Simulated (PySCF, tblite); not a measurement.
# C5H14AsGa: geometry, infrared bands and NMR shifts

Aim: predict the infrared bands and NMR shifts of C5H14AsGa (`C[C@H]1C[C@H]([GaH2-][AsH3+])C1`).

Programs: tblite 0.8.0 and PySCF 2.14.0, with density-fitted response routines of our own. Each step states its level of theory. These are calculated values for one molecule in the gas phase, unless marked as measured. Atoms are numbered from 0 throughout.

### Step 1. The starting structure

21 atoms, charge 0, multiplicity 1; geometry from: force field or distance geometry start.

Bonds of the start (Å): C0–C1 1.52, C1–C2 1.53, C2–C3 1.53, C3–Ga4 2.02, Ga4–As5 2.44, C3–C6 1.52, C6–C1 1.53, C0–H7 1.11, C0–H8 1.11, C0–H9 1.12, C1–H10 1.12, C2–H11 1.12, C2–H12 1.11, C3–H13 1.11, Ga4–H14 1.62, Ga4–H15 1.61, As5–H16 1.56, As5–H17 1.56, As5–H18 1.57, C6–H19 1.12, C6–H20 1.11.

### Step 2. Optimising the geometry with GFN2-xTB

The job: settings as JSON, then the geometry in Å.

```
{"job": {"kind": "relax", "xc": "GFN2-xTB", "basis": "xTB"}, "charge": 0, "multiplicity": 1}
C     -2.745300     0.667900     0.193600
C     -1.258200     0.397200     0.307900
C     -0.839300    -1.008700    -0.142600
C     -0.014200    -0.382300    -1.274300
Ga     1.964000    -0.764100    -1.110000
As     2.759600    -0.080900     1.095000
C     -0.420700     1.010600    -0.809600
H     -3.122400     0.421900    -0.816600
H     -3.301600     0.061900     0.944200
H     -2.954200     1.744400     0.396300
H     -0.855100     0.636500     1.324400
H     -1.696300    -1.617800    -0.536600
H     -0.250200    -1.539100     0.629000
H     -0.424000    -0.631600    -2.271800
H      2.746400     0.078600    -2.248100
H      2.223800    -2.336700    -1.307500
H      1.644400    -0.366600     2.151300
H      3.074700     1.446100     1.063800
H      4.056100    -0.885800     1.451800
H      0.429200     1.615900    -0.409000
H     -1.025700     1.549700    -1.569500
```

Started as:

```bash
OMP_NUM_THREADS=1 python probes_run.py task.json out
```

The driver reads the jobs from task.json and runs them one after another.

Standard output:

```text
step      E/eV     max force
  0    -579.80581    1.923
  1    -580.01964    1.637
  2    -580.38820    1.377
  3    -580.61136    1.017
  4    -580.79207    0.825
  5    -580.87019    0.666
  6    -580.91828    0.424
  7    -580.94733    0.415
  8    -580.96820    0.365
  9    -580.98614    0.304
 10    -581.00529    0.316
 11    -581.02290    0.258
 12    -581.03625    0.229
 13    -581.04453    0.187
 14    -581.05059    0.192
 15    -581.05611    0.163
 16    -581.06146    0.158
 17    -581.06666    0.177
 18    -581.07109    0.159
 19    -581.07417    0.112
 20    -581.07620    0.102
 21    -581.07786    0.119
 22    -581.07965    0.143
 23    -581.08174    0.112
 24    -581.08420    0.124
 25    -581.08704    0.158
 26    -581.09003    0.151
 27    -581.09258    0.138
 28    -581.09438    0.092
 29    -581.09575    0.090
 30    -581.09710    0.121
 31    -581.09847    0.114
 32    -581.09964    0.071
 33    -581.10053    0.083
 34    -581.10134    0.089
 35    -581.10228    0.101
 36    -581.10340    0.090
 37    -581.10457    0.088
 38    -581.10572    0.094
 39    -581.10680    0.085
 40    -581.10786    0.091
 41    -581.10886    0.067
 42    -581.10980    0.108
 43    -581.11075    0.112
 44    -581.11169    0.082
 45    -581.11248    0.080
 46    -581.11310    0.076
 47    -581.11364    0.074
 48    -581.11416    0.064
 49    -581.11460    0.049
 50    -581.11495    0.043
 51    -581.11527    0.050
 52    -581.11572    0.073
 53    -581.11653    0.088
 54    -581.11793    0.130
 55    -581.11990    0.156
 56    -581.12191    0.116
 57    -581.12339    0.070
 58    -581.12420    0.056
 59    -581.12481    0.081
 60    -581.12560    0.098
 61    -581.12652    0.080
 62    -581.12762    0.097
 63    -581.12886    0.096
 64    -581.13030    0.100
 65    -581.13199    0.126
 66    -581.13381    0.106
 67    -581.13573    0.098
 68    -581.13732    0.102
 69    -581.13855    0.108
 70    -581.13950    0.078
 71    -581.14025    0.086
 72    -581.14082    0.079
 73    -581.14138    0.061
 74    -581.14184    0.054
 75    -581.14213    0.037
 76    -581.14227    0.021
 77    -581.14236    0.021
 78    -581.14247    0.027
 79    -581.14265    0.037
 80    -581.14290    0.039
 81    -581.14320    0.045
 82    -581.14348    0.041
 83    -581.14371    0.028
 84    -581.14392    0.029
 85    -581.14413    0.033
 86    -581.14436    0.038
 87    -581.14461    0.037
 88    -581.14487    0.038
 89    -581.14508    0.027
 90    -581.14526    0.038
 91    -581.14548    0.045
 92    -581.14581    0.054
 93    -581.14623    0.061
 94    -581.14662    0.052
 95    -581.14690    0.035
 96    -581.14710    0.038
 97    -581.14732    0.046
 98    -581.14763    0.049
 99    -581.14803    0.062
100    -581.14848    0.057
101    -581.14901    0.052
102    -581.14965    0.064
103    -581.15048    0.069
104    -581.15140    0.117
105    -581.15236    0.105
106    -581.15307    0.107
107    -581.15395    0.055
108    -581.15446    0.047
109    -581.15479    0.051
110    -581.15511    0.039
111    -581.15543    0.037
112    -581.15565    0.024
113    -581.15576    0.024
114    -581.15583    0.019
115    -581.15592    0.022
116    -581.15603    0.025
117    -581.15618    0.037
118    -581.15636    0.039
119    -581.15656    0.038
120    -581.15680    0.041
121    -581.15701    0.037
122    -581.15722    0.045
123    -581.15740    0.044
124    -581.15765    0.034
125    -581.15788    0.030
126    -581.15806    0.032
127    -581.15816    0.023
128    -581.15825    0.021
129    -581.15833    0.021
130    -581.15839    0.015
131    -581.15843    0.016
132    -581.15847    0.017
133    -581.15852    0.018
134    -581.15858    0.019
135    -581.15862    0.012
136    -581.15865    0.011
137    -581.15867    0.011
138    -581.15869    0.014
139    -581.15873    0.017
140    -581.15877    0.015
141    -581.15880    0.010
142    -581.15882    0.007
```

The steps of the relaxation: (not every step is listed)

```csv
step,energy from step 0 (eV),largest force (eV/Å)
0,0.0000,1.9231
1,-0.2138,1.6366
2,-0.5824,1.3769
3,-0.8056,1.0166
4,-0.9863,0.8254
5,-1.0644,0.6663
6,-1.1125,0.4241
7,-1.1415,0.4149
8,-1.1624,0.3646
20,-1.2704,0.1017
32,-1.2938,0.0710
44,-1.3059,0.0818
56,-1.3161,0.1163
68,-1.3315,0.1022
80,-1.3371,0.0392
92,-1.3400,0.0538
104,-1.3456,0.1169
116,-1.3502,0.0246
128,-1.3524,0.0211
137,-1.3529,0.0107
138,-1.3529,0.0145
139,-1.3529,0.0171
140,-1.3530,0.0150
141,-1.3530,0.0104
142,-1.3530,0.0071
```

Close pairs (by a distance rule), those that changed most:

| bond | before (Å) | after (Å) | change (Å) |
| --- | --- | --- | --- |
| Ga4–As5 | 2.442 | 2.746 | +0.304 |
| As5–H18 | 1.567 | 1.484 | -0.083 |
| As5–H17 | 1.559 | 1.491 | -0.069 |
| As5–H16 | 1.562 | 1.498 | -0.065 |
| Ga4–H14 | 1.618 | 1.584 | -0.034 |
| C2–H11 | 1.123 | 1.090 | -0.033 |
| Ga4–H15 | 1.606 | 1.578 | -0.029 |
| C0–H9 | 1.115 | 1.088 | -0.027 |

The next job starts from the end point, and lists it.

### Step 3. Infrared spectrum with GFN2-xTB

The job: settings as JSON, then the geometry in Å.

```
{"job": {"kind": "ir", "xc": "GFN2-xTB", "basis": "xTB"}, "charge": 0, "multiplicity": 1}
C     -2.513222     0.778598     0.452161
C     -1.078719     0.350759     0.195951
C     -0.889603    -1.077687    -0.338597
C     -0.111349    -0.517322    -1.554058
Ga     1.887701    -0.902310    -1.445684
As     2.235979    -0.121857     1.163551
C     -0.425067     0.920286    -1.073523
H     -3.122855     0.603639    -0.432038
H     -2.938202     0.214823     1.280246
H     -2.557211     1.837768     0.697967
H     -0.474213     0.542428     1.100358
H     -1.828487    -1.570040    -0.591601
H     -0.312193    -1.741108     0.322104
H     -0.605945    -0.754944    -2.502862
H      2.946304     0.191066    -1.883286
H      2.482786    -2.347670    -1.232045
H      1.913391    -0.418061     2.595608
H      2.360381     1.328474     1.484726
H      3.684163    -0.320820     1.421076
H      0.457830     1.550820    -0.890719
H     -1.120389     1.470099    -1.707619
```

Standard output:

```text
mode    cm-1     km/mol
  1      47.9      0.54
  2      65.0      1.16
  3      79.3      1.15
  4      91.0      0.86
  5     110.5      4.66
  6     114.9      1.29
  7     145.2      0.79
  8     158.6     10.14
  9     185.9      7.20
 10     216.0      0.26
 11     317.5     35.57
 12     370.2     11.93
 13     417.2     68.03
 14     430.7      2.08
 15     458.2     62.06
 16     501.2    428.08
 17     685.0    407.00
 18     699.6      2.16
 19     849.7      2.29
 20     897.8      0.28
 21     924.9     16.30
 22     948.4    329.06
 23     963.3      6.43
 24     991.2      2.99
 25     996.5      3.89
 26    1003.7    107.04
 27    1014.3      2.25
 28    1017.3     83.09
 29    1044.5     10.29
 30    1135.3      3.52
 31    1137.5      0.90
 32    1186.6      3.98
 33    1206.4      0.02
 34    1215.7      1.72
 35    1231.3      0.01
 36    1242.7      1.55
 37    1249.6      3.51
 38    1321.4      6.98
 39    1408.5      2.81
 40    1460.5      4.88
 41    1470.6      0.21
 42    1497.6      2.38
 43    1499.9      1.15
 44    1522.9    285.05
 45    1584.0    635.98
 46    1935.2    653.65
 47    1985.0    540.17
 48    2035.3    384.66
 49    2788.4    103.92
 50    2842.6     46.65
 51    2848.4    116.98
 52    2889.6     45.80
 53    2983.5     35.26
 54    2984.5     52.30
 55    3027.2     38.83
 56    3028.8     39.60
 57    3033.4     26.18
```

Which atoms move in the most intense modes:

```
cm⁻¹  km/mol                         atoms
 501   428.1   H14 37 %, H15 31 %, C3 16 %
 685   407.0            H14 50 %, H15 47 %
 948   329.1  H18 35 %, H16 33 %, H17 27 %
1523   285.1            H14 71 %, H15 27 %
1584   636.0            H15 71 %, H14 27 %
1935   653.6                      H16 98 %
1985   540.2                      H17 97 %
2035   384.7                      H18 97 %
```

### Step 4. NMR shieldings: PBE0/pcSseg-1

Settings changed since step 3:

```diff
@@ -1,2 +1,2 @@
-{"job": {"kind": "ir", "xc": "GFN2-xTB", "basis": "xTB"}, "charge": 0, "multiplicity": 1}
+{"job": {"kind": "nmr", "xc": "PBE0", "basis": "pcSseg-1"}, "charge": 0, "multiplicity": 1}
 C     -2.513222     0.778598     0.452161
```

Method: GIAO PBE0/pcSseg-1 NMR shielding, non-relativistic, gas phase.

Standard output:

```text
coarse grid: 75256 points
cycle   1  E = -4358.2653149659  dE = -8.588e-01  |g| = 1.216e+00  |ddm| = 4.166e+00
cycle   2  E = -4358.1963692276  dE =  6.895e-02  |g| = 1.289e+00  |ddm| = 1.378e+00
cycle   3  E = -4358.3791771938  dE = -1.828e-01  |g| = 1.792e-01  |ddm| = 9.571e-01
cycle   4  E = -4358.3844769141  dE = -5.300e-03  |g| = 5.792e-02  |ddm| = 1.884e-01
cycle   5  E = -4358.3850893291  dE = -6.124e-04  |g| = 1.026e-02  |ddm| = 5.715e-02
cycle   6  E = -4358.3851141231  dE = -2.479e-05  |g| = 2.885e-03  |ddm| = 1.414e-02
cycle   7  E = -4358.3851155958  dE = -1.473e-06  |g| = 6.115e-04  |ddm| = 3.099e-03
final grid: 157616 points
cycle   8  E = -4358.3851591860  dE = -9.580e-08  |g| = 6.934e-04  |ddm| = 3.118e-03
cycle   9  E = -4358.3851591430  dE =  4.291e-08  |g| = 8.463e-04  |ddm| = 1.436e-03
cycle  10  E = -4358.3851592750  dE = -1.320e-07  |g| = 6.453e-05  |ddm| = 7.906e-04
cycle  11  E = -4358.3851592761  dE = -1.060e-09  |g| = 1.464e-05  |ddm| = 8.288e-05
cycle  12  E = -4358.3851592761  dE = -5.275e-11  |g| = 2.719e-06  |ddm| = 1.603e-05
converged SCF energy = -4358.3851592761

GIAO shielding tensors (ppm)
atom      isotropic    diamagn.    paramagn.     s11        s22        s33       span
  0 C      161.734     244.622     -82.889    149.880    150.322    184.999     35.119
  1 C      155.733     248.965     -93.232    147.837    152.858    166.504     18.667
  2 C      150.137     248.942     -98.804    133.509    142.919    173.984     40.475
  3 C      170.874     254.085     -83.211    161.774    173.061    177.788     16.014
  4 Ga    1383.906    2635.054   -1251.148   1257.245   1396.662   1497.811    240.566
  5 As    1904.440    2876.658    -972.218   1864.252   1902.261   1946.807     82.555
  6 C      150.560     249.633     -99.072    134.141    143.114    174.426     40.285
  7 H       30.597      30.154       0.443     26.685     29.393     35.714      9.029
  8 H       30.588      29.099       1.489     25.901     28.193     37.669     11.767
  9 H       30.564      29.078       1.486     25.853     28.194     37.645     11.793
 10 H       29.559      33.795      -4.236     22.751     30.879     35.048     12.297
 11 H       29.573      32.300      -2.727     26.417     27.776     34.527      8.109
 12 H       29.325      31.686      -2.361     25.294     29.971     32.709      7.415
 13 H       29.573      31.747      -2.174     25.343     27.659     35.717     10.374
 14 H       26.284      27.657      -1.373     19.566     23.178     36.107     16.542
 15 H       26.262      27.511      -1.250     19.724     22.564     36.497     16.773
 16 H       28.644      29.012      -0.368     21.213     22.533     42.188     20.975
 17 H       28.770      29.706      -0.936     21.880     22.650     41.781     19.901
 18 H       28.998      28.407       0.591     21.366     22.611     43.016     21.650
 19 H       29.190      32.097      -2.907     25.172     29.860     32.538      7.366
 20 H       29.576      32.424      -2.849     26.373     27.707     34.647      8.274
```

It took 1.9 min on 1 thread of Arm Neoverse N1, shared host; peak memory 1.1 GiB.

The references, computed at this level on geometries of the same kind, shield at (ppm): 1H TMS 31.72, 13C TMS 186.9, 75As AsH3 1989. Their shielding less the atom's gives the shift. The references are single molecules in the gas phase. Shifts against hydride references such as AlH4− lie on their own scale. Atoms listed in one row are averaged.

```csv
atoms,environment,σ (ppm),δ (ppm)
"C2, C6",sp3 CH2 in a ring,150.3,36.6
C1,sp3 CH in a ring,155.7,31.2
C0,methyl carbon,161.7,25.2
C3,sp3 CH bonded to Ga,170.9,16.1
"H14, H15","hydrogen on a Ga bonded to C, As",26.27,5.44
"H16, H17, H18",hydrogen on an arsenic bonded to Ga,28.80,2.91
"H12, H19",hydrogen on an sp3 CH2 in a ring,29.26,2.46
H10,hydrogen on an sp3 CH in a ring,29.56,2.16
H13,hydrogen on an sp3 CH bonded to Ga,29.57,2.14
"H11, H20",hydrogen on an sp3 CH2 in a ring,29.57,2.14
"H7, H8, H9",hydrogen on a methyl carbon,30.58,1.13
Ga4,"Ga bonded to C, As, 2 H",1384,–
As5,"arsenic bonded to Ga, 3 H",1904,84
```

Charges from the same density, by scheme (e):

```
 atoms  Mulliken    IAO  Hirshfeld  ESP fit
    C0     -0.17  -0.41      -0.12    -0.67
    C1     -0.43  -0.09      -0.02     0.54
C2, C6     -0.07  -0.26      -0.09    -0.35
    C3     -0.62  -0.37      -0.14    -0.17
   Ga4      0.52   0.29       0.28     0.47
   As5     -0.21   0.26       0.24     0.15
```

Mayer bond orders: C0–C1 1.04, C1–C2 0.99, C2–C3 1.00, C3–Ga4 0.75, Ga4–As5 0.24, C3–C6 1.00, C6–C1 0.99.

Ring of atoms C1, C2, C3, C6: NICS(0) 0.8, NICS(1) 0.2, NICS(1)zz 1.5 ppm (means of both faces).

The two faces differ (NICS(1)zz -1.1 and 4.0 ppm).

### Step 5. Results

| quantity | value |
| --- | --- |
| strongest single infrared mode (GFN2-xTB) | 1935 cm⁻¹, 654 km/mol |
| zero-point energy (GFN2-xTB) | 99.4 kcal/mol |
| 13C shifts against TMS (PBE0/pcSseg-1, means over atoms taken as alike) | 36.6, 31.2, 25.2, 16.1 ppm |
| 1H shifts against TMS (PBE0/pcSseg-1, means over atoms taken as alike) | 5.44, 2.91, 2.46, 2.16, 2.14, 2.14, 1.13 ppm |
| 75As shifts against AsH3 (PBE0/pcSseg-1) | 84 ppm |
| shieldings of Ga (PBE0/pcSseg-1) | Ga4 1383.9 ppm |

What this shows: The optimisation took 142 steps and gained 1.353 eV; among the close pairs (by a distance rule), Ga4–As5 changed most, from 2.442 to 2.746 Å. No mode is imaginary among the 57: a minimum at this level. The strongest single mode, at 1935 cm⁻¹, moves mainly H16. GFN2-xTB is a fitted tight-binding method: band positions and strengths are rough. Its intensities can rank the bands wrongly. At PBE0/pcSseg-1: The largest span, 241 ppm, is at Ga4, where the paramagnetic term is -1251 ppm. Spin-orbit coupling is left out, which matters for shieldings and couplings at and beside the heavy atoms.
